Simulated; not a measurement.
# SiB2: what a guessed cell relaxes into, part 3 of 3

The task: take a trial cell of SiB2 to zero force and stress.

DFT PBE, scalar-relativistic, plane waves, PAW.

### 4 Relaxation on the finer mesh

The end of the coarse run is made exact in the group found at a tolerance of 0.06 Å and reduced to its primitive cell.

input.yaml

```yaml
crystal:
  lattice:
    - [-1.7594477434, 1.7594477434, 3.5473758685]
    - [1.7594477434, -1.7594477434, 3.5473758685]
    - [1.7594477434, 1.7594477434, -3.5473758685]
  atoms:
    - { symbol: Si, position: [0.75, 0.25, 0.5] }
    - { symbol: B, position: [0.3882783063, 0.3882783063, 0.0] }
    - { symbol: B, position: [0.6117216937, 0.6117216937, 0.0] }
basis:
  ecutwfc: 420
kpoints:
  mp_grid: { grid: [18, 18, 18] }
hamiltonian:
  xc: pbe
scf:
  occupations: { method: gaussian, width: 0.1 }
output:
  forces: true
  stress: true
  eigenvalues: true
relax:
  adjacent_minimum: "off"
  f_tol: 0.01
  max_steps: 80
  cell: { stress_tol: 0.05 }
```

On the command line:

```
> dft run input.yaml --threads 1 --pin off --max-ram 2560MiB --backend cpu --events-out ev --progress --plain --runs-dir out
```

What it wrote, cut to the lines that bear on the results:

```text
Warning: RAYON_NUM_THREADS=1 ignored (pool sized by the plan → 1); use --threads N
[...]
Pseudopotentials: kind: paw
Pseudopotential: Si, paw, valence charge 4, recommended cutoff 420 eV (normal), Si.paw
Pseudopotential: B, paw, valence charge 3, recommended cutoff 420 eV (normal), B.paw
Functional definition: PBE
[...]
Crystal: 3 atoms, lattice volume = 43.926 Å³
[...]
  cell:  # Å, volume = 43.9212 Å³
    - [-1.7596617467175057, 1.7596617467175057, 3.5461395590050264]
    - [1.7596617467175057, -1.7596617467175057, 3.5461395590050264]
    - [1.7596617467175057, 1.7596617467175057, -3.5461395590050264]
  atoms:
    - { symbol: Si, position: [0.75, 0.25, 0.49999999999999994] }
    - { symbol: B, position: [0.3882518993059233, 0.3882518993059233, 1.6975866925147128e-20] }
    - { symbol: B, position: [0.6117481006940767, 0.6117481006940767, 2.2941825959737696e-20] }
```

Run time: 46 s. Hardware: 1 thread of Intel Xeon Platinum 8488C (Sapphire Rapids), shared host; peak memory 0.65 GiB.

Step by step:

```
step  E - E(step 1) (eV/cell)  largest force component (eV/Å)  pressure (GPa)  volume (Å³)
   1                   0.0000                          0.0027           -0.03        43.93
   2                   0.0000                          0.0013           -0.02        43.92
   3                   0.0000                          0.0013           -0.02        43.92
```

Step 1 is the start. Step 3 repeats the geometry before it on a plane-wave basis chosen anew for that cell, so its energy need not be comparable with the rows above.

Lengths and angles in the start's conventional setting:

|  | before | after | change |
| --- | --- | --- | --- |
| a (Å) | 3.519 | 3.519 | 0.0 % |
| b (Å) | 3.519 | 3.519 | 0.0 % |
| c (Å) | 7.095 | 7.092 | 0.0 % |
| volume (Å³/atom) | 14.64 | 14.64 | 0.0 % |
| shortest distance (Å) | 1.585 | 1.585 | 0.0 % |
| space group (0.01 Å) | I-4m2 | I-4m2 | same |

The run keeps the 8 symmetry operations of the start, so it could not have lowered the symmetry.

### 5 Changing settings: mp_grid.grid [6, 6, 6], pseudopotentials.kind nc, chi_scale 0.0, ecutwfc left out

input.yaml: that of step 4 with these lines changed.

```diff
@@ -9,14 +9,14 @@
     - { symbol: B, position: [0.6117216937, 0.6117216937, 0.0] }
-basis:
-  ecutwfc: 420
 kpoints:
-  mp_grid: { grid: [18, 18, 18] }
+  mp_grid: { grid: [6, 6, 6] }
 hamiltonian:
   xc: pbe
+  pseudopotentials: { kind: nc }
 scf:
   occupations: { method: gaussian, width: 0.1 }
+  initial_density: { chi_scale: 0.0 }
 output:
   forces: true
+  eigenvalues: true
   stress: true
-  eigenvalues: true
 relax:
```

On the command line:

```
> dft run input.yaml --threads 1 --pin off --max-ram 2560MiB --backend cpu --events-out ev --progress --plain --runs-dir out
```

What it wrote, cut to the lines that bear on the results:

```text
Warning: RAYON_NUM_THREADS=1 ignored (pool sized by the plan → 1); use --threads N
[...]
Pseudopotentials: kind: nc
Pseudopotential: Si, nc, valence charge 4, recommended cutoff 489.804952 eV (normal), Si.nc.paw
Pseudopotential: B, nc, valence charge 3, recommended cutoff 1116 eV (normal), B.nc.paw
[... 1 set-up line as earlier in the session ...]
[...]
Crystal: 3 atoms, lattice volume = 43.926 Å³
[...]
  cell:  # Å, volume = 43.9085 Å³
    - [-1.7599616277097592, 1.7599616277097592, 3.543902944122683]
    - [1.7599616277097592, -1.7599616277097592, 3.543902944122683]
    - [1.7599616277097592, 1.7599616277097592, -3.543902944122683]
  atoms:
    - { symbol: Si, position: [0.75, 0.25, 0.5] }
    - { symbol: B, position: [0.38804937792593974, 0.38804937792593974, 5.308617141496014e-20] }
    - { symbol: B, position: [0.6119506220740603, 0.6119506220740603, 5.0702785764837674e-20] }
```

It took 13 s on 1 thread of Intel Xeon Platinum 8488C (Sapphire Rapids), shared host; peak memory 0.42 GiB.

```csv
run,ending,energy change,pressure (GPa),gap (eV),force (eV/Å),cycles,time
step 4,converged,-,0.0,0.00,0.00,-,46 s
variant,converged,not comparable,0.0,0.00,0.00,-,13 s
```

Total energies don't compare across a change of potentials. Cost: 13 s against 46 s.

### 6 What came out

This closing draws on all 3 parts. Changes of volume or cell count from the first structure of part 1.

| quantity | value |
| --- | --- |
| symmetry at the end (tolerance 0.05 Å) | space group I-4m2 (No. 119) |
| conventional cell | a = 3.519 Å, b = 3.519 Å, c = 7.092 Å, α = 90.00°, β = 90.00°, γ = 90.00° |
| volume | 14.64 Å³/atom |
| energy over the elements | +0.66 eV/atom |
| gap on the mesh | none (metal) |

What this shows: The space group I-4m2 (No. 119) is kept, and the volume per atom grows by 15.4 % from the first guess. With a positive formation energy it can't be a ground state. No finished test with a distortion of lower symmetry is shown, so the end may be a saddle point.
